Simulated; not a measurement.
# Ba2Bi: which structure is lowest

2 trial structures of Ba2Bi are relaxed, then compared.

Computed with an electronic-structure code (DFT PBE, scalar-relativistic, plane waves, PAW, unless a step's input says otherwise).

## (1) The structure to begin with

Symmetry: Fd-3m, No. 227, cubic system. Conventional cell: a = 10.367 Å, b = 10.367 Å, c = 10.367 Å, α = 90.00°, β = 90.00°, γ = 90.00°. Ba (site symmetry -3m) has 6 Ba at 3.67 Å as nearest neighbours. Bi (site symmetry -43m) is surrounded by 12 Ba at 4.30 Å and 4 Bi at 4.49 Å.

As a file:

```xyz
6
Lattice="0.0000 5.1835 5.1835 5.1835 0.0000 5.1835 5.1835 5.1835 0.0000" Properties=species:S:1:pos:R:3 pbc="T T T"
Ba    6.4793    6.4793    6.4793
Ba    6.4793    3.8876    3.8876
Ba    3.8876    3.8876    6.4793
Ba    3.8876    6.4793    3.8876
Bi    0.0000    0.0000    0.0000
Bi    2.5917    2.5917    2.5917
```

This is candidate A: cubic Laves (C15) type (Fd-3m, No. 227).

## (2) Quick check of gap, pressure and forces (candidate A)

The input, input.yaml:

```yaml
crystal:
  lattice:
    - [0.0, 5.1834710312, 5.1834710312]
    - [5.1834710312, 0.0, 5.1834710312]
    - [5.1834710312, 5.1834710312, 0.0]
  atoms:
    - { symbol: Ba, position: [0.625, 0.625, 0.625] }
    - { symbol: Ba, position: [0.125, 0.625, 0.625] }
    - { symbol: Ba, position: [0.625, 0.625, 0.125] }
    - { symbol: Ba, position: [0.625, 0.125, 0.625] }
    - { symbol: Bi, position: [0.0, 0.0, 0.0] }
    - { symbol: Bi, position: [0.25, 0.25, 0.25] }
basis:
  ecutwfc: 420
kpoints:
  mp_grid: { grid: [4, 4, 4] }
hamiltonian:
  xc: pbe
scf:
  occupations: { method: gaussian, width: 0.1 }
  lower_state_search: "off"
output:
  forces: true
  stress: true
  eigenvalues: true
```

Started as:

```
dft run input.yaml --threads 1 --pin off --max-ram 2560MiB --backend cpu --events-out ev --progress --plain --runs-dir out
```

The program printed, cut to the lines that bear on the results:

```text
[...]
SCF converged after 8 iterations
Free energy (F): -48591.760375 eV
[...]
E sigma→0 (E₀):  -48591.750482 eV
Entropy (-TS):   -0.019786 eV (-3.298 meV/atom)
Fermi energy:    7.634908 eV
[...]
--- Forces (eV/Å), atoms counted from 1 ---
  atom   1  Ba     0.00000000    -0.00000000     0.00000000
  atom   2  Ba     0.00000000    -0.00000000     0.00000000
  atom   3  Ba     0.00000000    -0.00000000     0.00000000
  atom   4  Ba     0.00000000    -0.00000000    -0.00000000
  atom   5  Bi     0.00000000     0.00000000     0.00000000
  atom   6  Bi     0.00000000     0.00000000     0.00000000
[...]
--- Stress (GPa, compression-positive) ---
       -1.420733       0.000000       0.000000
       -0.000000      -1.420733       0.000000
       -0.000000      -0.000000      -1.420733
  P = ⅓ Tr σ = -1.4207 GPa (-14.207 kbar)
--- Band table (eV; the first three rows and the last of 8) ---
[...]
```

Run time: 7.1 s. Hardware: 1 thread of Intel Xeon Platinum 8488C (Sapphire Rapids), shared host; peak memory 0.57 GiB.

Read-out: pressure -1.4 GPa, largest force 0.00 eV/Å, gap on this mesh none (metal). By this gap the next run takes a mesh of 6×6×6.

## (3) The relaxation (candidate A)

Edit input.yaml of step 2 so:

```diff
@@ -15,3 +15,3 @@
 kpoints:
-  mp_grid: { grid: [4, 4, 4] }
+  mp_grid: { grid: [6, 6, 6] }
 hamiltonian:
@@ -20,3 +20,2 @@
   occupations: { method: gaussian, width: 0.1 }
-  lower_state_search: "off"
 output:
@@ -25 +24,6 @@
   eigenvalues: true
+relax:
+  adjacent_minimum: "off"
+  f_tol: 0.01
+  max_steps: 80
+  cell: { stress_tol: 0.05 }
```

Started as:

```
dft run input.yaml --threads 1 --pin off --max-ram 2560MiB --backend cpu --events-out ev --progress --plain --runs-dir out
```

The program printed:

```text
Warning: RAYON_NUM_THREADS=1 ignored (pool sized by the plan → 1); use --threads N
Engine: dft, x86_64-unknown-linux-gnu
Pseudopotentials: kind: paw
Pseudopotential: Ba, paw, valence charge 10, recommended cutoff 420 eV (normal), Ba.paw
Pseudopotential: Bi, paw, valence charge 15, recommended cutoff 420 eV (normal), Bi.paw
Functional definition: PBE
  parameter kappa = 0.804
  parameter beta = 0.06672455060314922
  exchange = pbe_x(kappa = kappa, mu = beta*pi^2/3)
  correlation = pbe_c(beta = beta)
Crystal: 6 atoms, lattice volume = 278.543 Å³
Basis set: ecut = 420 eV, 5577 PW (Γ), exchange–correlation on 100×100×100 points (8 copies of the dense FFT grid, shifted against one another)
Bands: 42, of which v1, the nominal top of the filled ones, is band 35 counted from 1 (34 counted from 0)
Symmetry: 48 space group operations
Space group: Fd-3m (ITA 227), of the structure as read, at distance tolerance 6.5e-5 Å
k-points: 16 of 216
Non-local potential: Ba, projectors of the file, l = 0: 3, l = 1: 2, l = 2: 2, l = 3: 2
Non-local potential: Bi, projectors of the file, l = 0: 2, l = 1: 2, l = 2: 2, l = 3: 2
PAW form: soft (Blöchl's): semilocal exchange-correlation on the pseudo side does not see the compensation charge
PAW one-centre angular grid: Ba, 194 points (default); XC on 64 Gauss nodes
PAW one-centre angular grid: Bi, 590 points (default); XC on 64 Gauss nodes
Initial density: superposition of atomic densities (neutral atoms: chi_scale 0, normalization atom), corrected by the library's trained network
Initial wavefunctions: pseudopotential atomic-orbital guess
Functional: x = pbe(κ = 0.804, μ = 0.2195149727645171), c = pbe(β = 0.06672455060314922)
SCF iter   1: F=—  HF=-48591.793515 eV  |F-HF|=—  |Δ(HF+E_count)|=         —  Δρ=3.43e-3  dr2=1.86e-1  ethr=1.77e-3  ⟨swp⟩=12.3  Hψ=3929  notcnv=0
preconditioner: auto → Kerker (q_TF=auto, 2.167 Å⁻¹)  [metal: Δε(μ)=0.020 eV  Ē_g=2.187 eV  σ=0.100 eV  W_gap=0.11  n_scr=58 (ndim 8)  ℏωp=8.3 eV  f_vac=0.000  D(μ)=4.18/eV (n_scr^D=14)]
SCF iter   2: F=—  HF=-48591.774558 eV  |F-HF|=—  |Δ(HF+E_count)|=   1.90e-2  Δρ=1.72e-3  dr2=3.86e-2  ethr=2.65e-4  ⟨swp⟩=1.2  Hψ=805  notcnv=0  defer=3
SCF iter   3: F=—  HF=-48591.772022 eV  |F-HF|=—  |Δ(HF+E_count)|=   2.54e-3  Δρ=5.79e-4  dr2=1.17e-3  ethr=5.51e-5  ⟨swp⟩=2.0  Hψ=765  notcnv=0  defer=3
SCF iter   4: F=—  HF=-48591.772561 eV  |F-HF|=—  |Δ(HF+E_count)|=   5.39e-4  Δρ=1.90e-4  dr2=4.79e-4  ethr=1.67e-6  ⟨swp⟩=2.1  Hψ=782  notcnv=0  defer=3
SCF iter   5: F=—  HF=-48591.772552 eV  |F-HF|=—  |Δ(HF+E_count)|=   8.72e-6  Δρ=4.07e-5  dr2=7.99e-6  ethr=6.84e-7  ⟨swp⟩=2.1  Hψ=765  notcnv=0  defer=3
SCF iter   6: F=—  HF=-48591.772508 eV  |F-HF|=—  |Δ(HF+E_count)|=   4.43e-5  Δρ=1.06e-5  dr2=8.51e-7  ethr=1.14e-8  ⟨swp⟩=2.5  Hψ=1101  notcnv=0  defer=3
SCF iter   7: F=-48591.772508 eV  HF=-48591.772508 eV  |F-HF|=5.76e-8  |Δ(HF+E_count)|=   9.84e-8  Δρ=2.92e-6  dr2=9.06e-8  ethr=1.43e-10  ⟨swp⟩=12.4  Hψ=3979  notcnv=0
SCF 1 converged in 7 iterations: F = -48591.772508 eV  dr2 = 9.06e-8
relax step   1: F+E_penalty+E_count = -48591.77250800 eV  Δ(F+E_penalty+E_count) = +0.000e0 eV  max|allowed force component| = 4.819e-18 eV/Å  Δτ_max = 0.0000 Å  P = -1.312 GPa  Ω = 278.543 Å³  (7 SCF iters, dr2 threshold 1.00e-7 eV, accepted)
Crystal: 6 atoms, lattice volume = 267.599 Å³
Basis set: ecut = 420 eV, 5209 PW (Γ), exchange–correlation on 100×100×100 points (8 copies of the dense FFT grid, shifted against one another)
Initial density: handed on by an earlier stage of this run
Initial wavefunctions: those handed on with the density
iter 1 solved again at ethr=3.65e-4 eV; its pass at ethr=3.10e-3 eV (dr2=2.55e-1 eV) is discarded
SCF iter   1: F=—  HF=-48591.882827 eV  |F-HF|=—  |Δ(HF+E_count)|=         —  Δρ=3.78e-3  dr2=2.59e-1  ethr=3.65e-4  ⟨swp⟩=1.0  Hψ=3814  notcnv=0
preconditioner: auto → Kerker (q_TF=auto, 2.182 Å⁻¹)  [metal: Δε(μ)=0.070 eV  Ē_g=2.143 eV  σ=0.100 eV  W_gap=0.38  n_scr=58 (ndim 8)  ℏωp=8.5 eV  f_vac=0.000  D(μ)=6.26/eV (n_scr^D=50)]
SCF iter   2: F=—  HF=-48591.850548 eV  |F-HF|=—  |Δ(HF+E_count)|=   3.23e-2  Δρ=1.42e-3  dr2=3.49e-2  ethr=3.65e-4  ⟨swp⟩=1.5  Hψ=683  notcnv=0
SCF iter   3: F=—  HF=-48591.846439 eV  |F-HF|=—  |Δ(HF+E_count)|=   4.11e-3  Δρ=3.95e-4  dr2=5.38e-4  ethr=4.99e-5  ⟨swp⟩=2.0  Hψ=784  notcnv=0
SCF iter   4: F=—  HF=-48591.846441 eV  |F-HF|=—  |Δ(HF+E_count)|=   2.39e-6  Δρ=1.34e-4  dr2=2.43e-4  ethr=7.68e-7  ⟨swp⟩=2.0  Hψ=923  notcnv=0
SCF iter   5: F=—  HF=-48591.846431 eV  |F-HF|=—  |Δ(HF+E_count)|=   1.01e-5  Δρ=4.03e-5  dr2=8.59e-6  ethr=3.47e-7  ⟨swp⟩=2.0  Hψ=765  notcnv=0
SCF iter   6: F=—  HF=-48591.846433 eV  |F-HF|=—  |Δ(HF+E_count)|=   1.97e-6  Δρ=1.03e-5  dr2=8.13e-7  ethr=1.23e-8  ⟨swp⟩=2.0  Hψ=825  notcnv=0
SCF iter   7: F=-48591.846433 eV  HF=-48591.846433 eV  |F-HF|=1.28e-9  |Δ(HF+E_count)|=   1.95e-8  Δρ=1.29e-6  dr2=4.63e-9  ethr=8.57e-10  ⟨swp⟩=8.6  Hψ=3272  notcnv=0
SCF 2 converged in 7 iterations: F = -48591.846433 eV  dr2 = 4.63e-9
relax step   2: F+E_penalty+E_count = -48591.84643297 eV  Δ(F+E_penalty+E_count) = -7.392e-2 eV  max|allowed force component| = 1.147e-17 eV/Å  Δτ_max = 0.0000 Å  P = -0.818 GPa  Ω = 267.599 Å³  energy of the carried Pulay correction = +5.468e-4 eV  (7 SCF iters, dr2 threshold 6.00e-7 eV, accepted)
Crystal: 6 atoms, lattice volume = 251.265 Å³
Basis set: ecut = 420 eV, 4957 PW (Γ), exchange–correlation on 100×100×100 points (8 copies of the dense FFT grid, shifted against one another)
iter 1 solved again at ethr=8.27e-4 eV; its pass at ethr=3.10e-3 eV (dr2=5.79e-1 eV) is discarded
SCF iter   1: F=—  HF=-48591.969747 eV  |F-HF|=—  |Δ(HF+E_count)|=         —  Δρ=5.98e-3  dr2=5.84e-1  ethr=8.27e-4  ⟨swp⟩=1.1  Hψ=3943  notcnv=0
preconditioner: auto → Kerker (q_TF=auto, 2.205 Å⁻¹)  [metal: Δε(μ)=0.009 eV  Ē_g=10.052 eV  σ=0.100 eV  W_gap=0.05  n_scr=58 (ndim 8)  ℏωp=14.8 eV  f_vac=0.000  D(μ)=6.27/eV (n_scr^D=50)]
SCF iter   2: F=—  HF=-48591.894447 eV  |F-HF|=—  |Δ(HF+E_count)|=   7.53e-2  Δρ=2.39e-3  dr2=8.93e-2  ethr=8.27e-4  ⟨swp⟩=1.2  Hψ=678  notcnv=0
SCF iter   3: F=—  HF=-48591.883315 eV  |F-HF|=—  |Δ(HF+E_count)|=   1.11e-2  Δρ=6.30e-4  dr2=1.25e-3  ethr=1.28e-4  ⟨swp⟩=2.0  Hψ=787  notcnv=0
SCF iter   4: F=—  HF=-48591.883442 eV  |F-HF|=—  |Δ(HF+E_count)|=   1.27e-4  Δρ=2.05e-4  dr2=4.79e-4  ethr=1.79e-6  ⟨swp⟩=2.2  Hψ=1056  notcnv=0  defer=1
SCF iter   5: F=—  HF=-48591.883356 eV  |F-HF|=—  |Δ(HF+E_count)|=   8.68e-5  Δρ=6.35e-5  dr2=2.01e-5  ethr=6.85e-7  ⟨swp⟩=2.0  Hψ=753  notcnv=0  defer=1
SCF iter   6: F=—  HF=-48591.883359 eV  |F-HF|=—  |Δ(HF+E_count)|=   3.54e-6  Δρ=1.38e-5  dr2=9.88e-7  ethr=2.88e-8  ⟨swp⟩=2.1  Hψ=846  notcnv=0  defer=1
SCF iter   7: F=-48591.883359 eV  HF=-48591.883359 eV  |F-HF|=1.24e-8  |Δ(HF+E_count)|=   9.14e-9  Δρ=2.06e-6  dr2=2.43e-8  ethr=8.57e-10  ⟨swp⟩=10.2  Hψ=3791  notcnv=0
SCF 3 converged in 7 iterations: F = -48591.883359 eV  dr2 = 2.43e-8
relax step   3: F+E_penalty+E_count = -48591.88335913 eV  Δ(F+E_penalty+E_count) = -3.693e-2 eV  max|allowed force component| = 4.000e-18 eV/Å  Δτ_max = 0.0000 Å  P = +0.167 GPa  Ω = 251.265 Å³  energy of the carried Pulay correction = +1.405e-3 eV  (7 SCF iters, dr2 threshold 6.00e-7 eV, accepted)
Crystal: 6 atoms, lattice volume = 253.894 Å³
iter 1 solved again at ethr=1.96e-5 eV; its pass at ethr=3.10e-3 eV (dr2=1.37e-2 eV) is discarded
SCF iter   1: F=—  HF=-48591.886932 eV  |F-HF|=—  |Δ(HF+E_count)|=         —  Δρ=9.92e-4  dr2=1.62e-2  ethr=1.96e-5  ⟨swp⟩=2.1  Hψ=3131  notcnv=0
preconditioner: auto → Kerker (q_TF=auto, 2.201 Å⁻¹)  [metal: Δε(μ)=0.014 eV  Ē_g=10.096 eV  σ=0.100 eV  W_gap=0.08  n_scr=58 (ndim 8)  ℏωp=14.7 eV  f_vac=0.000  D(μ)=5.28/eV (n_scr^D=26)]
SCF iter   2: F=—  HF=-48591.884849 eV  |F-HF|=—  |Δ(HF+E_count)|=   2.08e-3  Δρ=4.14e-4  dr2=2.73e-3  ethr=1.96e-5  ⟨swp⟩=1.8  Hψ=692  notcnv=0
SCF iter   3: F=—  HF=-48591.884490 eV  |F-HF|=—  |Δ(HF+E_count)|=   3.59e-4  Δρ=1.08e-4  dr2=3.86e-5  ethr=3.90e-6  ⟨swp⟩=2.0  Hψ=782  notcnv=0
SCF iter   4: F=—  HF=-48591.884448 eV  |F-HF|=—  |Δ(HF+E_count)|=   4.23e-5  Δρ=3.61e-5  dr2=1.46e-5  ethr=5.51e-8  ⟨swp⟩=2.2  Hψ=988  notcnv=0
SCF iter   5: F=—  HF=-48591.884448 eV  |F-HF|=—  |Δ(HF+E_count)|=   6.39e-7  Δρ=9.70e-6  dr2=4.43e-7  ethr=2.09e-8  ⟨swp⟩=2.0  Hψ=758  notcnv=0
SCF iter   6: F=—  HF=-48591.884448 eV  |F-HF|=—  |Δ(HF+E_count)|=   6.51e-8  Δρ=3.07e-6  dr2=7.86e-8  ethr=9.97e-11  ⟨swp⟩=8.6  Hψ=3690  notcnv=0
SCF iter   7: F=-48591.884448 eV  HF=-48591.884448 eV  |F-HF|=2.47e-9  |Δ(HF+E_count)|=   6.29e-9  Δρ=6.12e-7  dr2=3.20e-9  ethr=9.97e-11  ⟨swp⟩=5.0  Hψ=2150  notcnv=0
SCF 4 converged in 7 iterations: F = -48591.884448 eV  dr2 = 3.20e-9
relax step   4: F+E_penalty+E_count = -48591.88444759 eV  Δ(F+E_penalty+E_count) = -1.088e-3 eV  max|allowed force component| = 5.541e-18 eV/Å  Δτ_max = 0.0000 Å  P = -0.015 GPa  Ω = 253.894 Å³  energy of the carried Pulay correction = +1.263e-3 eV  (7 SCF iters, dr2 threshold 6.98e-8 eV, accepted)
Basis set: ecut = 420 eV, 4957 PW (Γ), exchange–correlation on 96×96×96 points (8 copies of the dense FFT grid, shifted against one another)
Initial wavefunctions: pseudopotential atomic-orbital guess (no wavefunctions were taken with the density)
iter 1 solved again at ethr=1.09e-8 eV; its pass at ethr=3.10e-3 eV (dr2=7.62e-6 eV) is discarded
SCF iter   1: F=—  HF=-48591.883235 eV  |F-HF|=—  |Δ(HF+E_count)|=         —  Δρ=6.55e-5  dr2=1.99e-6  ethr=1.09e-8  ⟨swp⟩=6.1  Hψ=6765  notcnv=0
preconditioner: auto → Kerker (q_TF=auto, 2.201 Å⁻¹)  [metal: Δε(μ)=0.016 eV  Ē_g=10.084 eV  σ=0.100 eV  W_gap=0.09  n_scr=58 (ndim 8)  ℏωp=14.7 eV  f_vac=0.000  D(μ)=5.84/eV (n_scr^D=26)]
SCF iter   2: F=—  HF=-48591.883127 eV  |F-HF|=—  |Δ(HF+E_count)|=   1.08e-4  Δρ=3.35e-5  dr2=4.69e-7  ethr=2.84e-9  ⟨swp⟩=2.0  Hψ=1058  notcnv=0
SCF iter   3: F=—  HF=-48591.883127 eV  |F-HF|=—  |Δ(HF+E_count)|=   5.29e-7  Δρ=4.11e-6  dr2=1.39e-8  ethr=6.69e-10  ⟨swp⟩=2.0  Hψ=1168  notcnv=0
SCF iter   4: F=—  HF=-48591.883127 eV  |F-HF|=—  |Δ(HF+E_count)|=   8.96e-9  Δρ=3.99e-7  dr2=1.71e-10  ethr=1.99e-11  ⟨swp⟩=2.0  Hψ=1102  notcnv=0
SCF iter   5: F=-48591.883127 eV  HF=-48591.883127 eV  |F-HF|=7.28e-12  |Δ(HF+E_count)|=  1.09e-10  Δρ=5.90e-8  dr2=1.34e-11  ethr=1.00e-12  ⟨swp⟩=9.2  Hψ=3664  notcnv=0
SCF 5 converged in 5 iterations: F = -48591.883127 eV  dr2 = 1.34e-11
relax step   5: F+E_penalty+E_count = -48591.88312708 eV  Δ(F+E_penalty+E_count) = +1.321e-3 eV  max|allowed force component| = 5.590e-18 eV/Å  Δτ_max = 0.0000 Å  P = -0.015 GPa  Ω = 253.894 Å³  stress off target by 1.53e-2 GPa  SCF on the basis re-selected at this cell (its energy is not comparable with the rows above)  (5 SCF iters)
basis re-selected at this cell: Δ(F+E_penalty+E_count) = +1.321e-3 eV, ΔP = +0.000 GPa vs the last step (what re-selecting the basis moved, of the pressure what is left beyond the Pulay correction that the steps carried, after the strain that the cell walked since its last selection, with what the two solves' SCF thresholds leave and, on support functions, any second-order correction that the steps lacked; it is no measure of the basis error at this ecutwfc). The dense FFT grid was sized anew with the basis: this SCF ran on 48×48×48 points, the steps before it on 50×50×50, so part of this shift can come from that change (see relax.cell in the input reference). This SCF's stress stands 1.53e-2 GPa from its target on what of the cell is left free (relax.cell.stress_tol is 5.00e-2 GPa) and its largest allowed force component is 5.59e-18 eV/Å (relax.f_tol is 1.00e-2 eV/Å): within both
SCF converged after 5 iterations
Free energy (F): -48591.883127 eV
Harris-Foulkes:  -48591.883127 eV  (|F-HF|=7.28e-12)
Internal energy: -48591.853923 eV  (E = F + TS)
E sigma→0 (E₀):  -48591.868525 eV
Entropy (-TS):   -0.029204 eV (-4.867 meV/atom)
Fermi energy:    8.689873 eV
--- Per-component energies (eV) ---
  E_band       = -447.914602
  E_kinetic    = 1280.862301
  E_local      = -4533.319531  (includes V_loc(G=0)·N_el)
  E_nonlocal   = 1347.705944
  E_hartree    = 1502.104419
  E_xc         = -973.174551
  E_vxc        = -829.725629  (∫ρ·V_xc dr)
  E_paw        = -42231.902061  (= ΣΔE_a)
  E_vpaw       = -717.645518  (= ΣTr[D̂ρ^β])
  E_aug_tail   = -0.000880  (compensation charges beyond the density's cutoff)
  E_ewald      = -4984.129564
  E_smearing   = -0.029204  (= −TS)
  E_closure    = 0.000000  (closes the sum)
  Σ components = -48591.883127   (vs F -48591.883127, Δ=0.00e0)
--- Forces (eV/Å), atoms counted from 1 ---
  atom   1  Ba     0.00000000    -0.00000000    -0.00000000
  atom   2  Ba     0.00000000    -0.00000000    -0.00000000
  atom   3  Ba     0.00000000    -0.00000000    -0.00000000
  atom   4  Ba     0.00000000    -0.00000000     0.00000000
  atom   5  Bi     0.00000000    -0.00000000    -0.00000000
  atom   6  Bi    -0.00000000     0.00000000     0.00000000
  max |Σ_I F_I| component: 5.78e-19 eV/Å
--- Stress (GPa, compression-positive) ---
       -0.015299      -0.000000      -0.000000
       -0.000000      -0.015299      -0.000000
       -0.000000      -0.000000      -0.015299
  P = ⅓ Tr σ = -0.0153 GPa (-0.153 kbar)
--- Band table (eV; the first three rows and the last of 16) ---
  k-point 0: bands = ["-20.2273", "-19.8536", "-19.8536", "-19.8536", "-13.2097", "-13.2097", "-13.2044", "-13.2044", "-13.2038", "-13.2038", "-13.2038", "-13.1963", "-13.1963", "-13.1963", "-6.9421", "-5.8631", "-5.8631", "-5.8631", "-5.4907", "-5.4907", "-4.6114", "-4.6114", "-4.6114", "-4.3889", "-4.3889", "-4.3889", "-1.3064", "-0.6435", "6.5521", "6.5521", "6.5521", "6.7074", "8.3429", "8.3429", "8.3429", "8.5478", "8.5478", "8.5478", "9.1589", "9.4588", "9.4588", "12.3420"]
  k-point 1: bands = ["-20.2099", "-19.8733", "-19.8537", "-19.8537", "-13.2094", "-13.2094", "-13.2048", "-13.2048", "-13.2039", "-13.2039", "-13.2037", "-13.1963", "-13.1961", "-13.1961", "-6.8550", "-5.8426", "-5.8206", "-5.8206", "-5.4694", "-5.4694", "-4.6787", "-4.6787", "-4.6112", "-4.5618", "-4.4071", "-4.4071", "-1.2509", "-0.6839", "6.6580", "6.6580", "6.7684", "6.9252", "7.6476", "8.2320", "8.2320", "8.6886", "8.7548", "8.7548", "9.6216", "9.6216", "10.0291", "11.5146"]
  k-point 2: bands = ["-20.1672", "-19.9208", "-19.8540", "-19.8540", "-13.2087", "-13.2087", "-13.2057", "-13.2057", "-13.2039", "-13.2039", "-13.2033", "-13.1967", "-13.1957", "-13.1957", "-6.6584", "-5.7404", "-5.7404", "-5.7401", "-5.3716", "-5.3716", "-4.9852", "-4.8811", "-4.8811", "-4.6107", "-4.4257", "-4.4257", "-1.1263", "-0.7756", "6.5941", "6.9137", "6.9137", "7.3900", "7.8625", "8.1022", "8.1022", "8.9849", "8.9849", "9.1739", "10.2030", "10.2030", "10.5177", "10.6900"]
  k-point 15: bands = ["-20.0464", "-20.0464", "-19.8546", "-19.8546", "-13.2072", "-13.2072", "-13.2071", "-13.2071", "-13.2047", "-13.2047", "-13.1999", "-13.1999", "-13.1950", "-13.1950", "-6.0927", "-6.0927", "-5.5298", "-5.5298", "-5.2510", "-5.2510", "-5.2081", "-5.2081", "-4.8926", "-4.8926", "-4.5628", "-4.5628", "-0.9275", "-0.9275", "6.6806", "6.6806", "7.5839", "7.5839", "8.3179", "8.3179", "8.7629", "8.7629", "9.6494", "9.6494", "10.1224", "10.1224", "10.3395", "10.3395"]
--- Relaxed structure (4 steps of the walk, 4 accepted, 1 SCFs on fresh bases) ---
  F+E_penalty+E_count = -48591.88312708 eV   max|allowed force component| = 5.590e-18 eV/Å   (the final SCF, on the basis selected at the relaxed cell)
  cell:  # Å, volume = 253.8936 Å³
    - [3.1368384077513462e-34, 5.025823643320371, 5.025823643320371]
    - [5.025823643320371, -2.1719023290217452e-33, 5.025823643320371]
    - [5.025823643320371, 5.025823643320371, -1.0031513689763194e-34]
  atoms:
    - { symbol: Ba, position: [0.6249999999999999, 0.6249999999999999, 0.6249999999999999] }
    - { symbol: Ba, position: [0.125, 0.6249999999999999, 0.6249999999999998] }
    - { symbol: Ba, position: [0.6249999999999999, 0.6249999999999999, 0.125] }
    - { symbol: Ba, position: [0.6249999999999999, 0.125, 0.6249999999999998] }
    - { symbol: Bi, position: [-3.2302180203824535e-35, 1.4595396784036414e-35, -5.484486679119822e-35] }
    - { symbol: Bi, position: [0.24999999999999997, 0.24999999999999997, 0.24999999999999997] }
```

Run time: 50 s. Hardware: 1 thread of Intel Xeon Platinum 8488C (Sapphire Rapids), shared host; peak memory 0.62 GiB.

The steps of the relaxation:

| step | E - E(step 1) (eV/cell) | largest force component (eV/Å) | pressure (GPa) | volume (Å³) |
| --- | --- | --- | --- | --- |
| 1 | 0.0000 | 0.0000 | -1.31 | 278.54 |
| 2 | -0.0739 | 0.0000 | -0.82 | 267.60 |
| 3 | -0.1109 | 0.0000 | 0.17 | 251.26 |
| 4 | -0.1119 | 0.0000 | -0.02 | 253.89 |
| 5 | -0.1106 | 0.0000 | -0.02 | 253.89 |

Step 1 is the start. Step 5 repeats the geometry before it on a plane-wave basis chosen anew for that cell, so its energy need not be comparable with the rows above.

Lengths and angles in the start's conventional setting:

|  | before | after | change |
| --- | --- | --- | --- |
| a (Å) | 10.367 | 10.052 | -3.0 % |
| b (Å) | 10.367 | 10.052 | -3.0 % |
| c (Å) | 10.367 | 10.052 | -3.0 % |
| volume (Å³/atom) | 46.42 | 42.32 | -8.8 % |
| shortest distance (Å) | 3.665 | 3.554 | -3.0 % |
| space group (0.01 Å) | Fd-3m | Fd-3m | same |

Forces and stress were held to the start's 48 operations: a distortion of lower symmetry was not tested.

(Continued in part 2 of 4.)
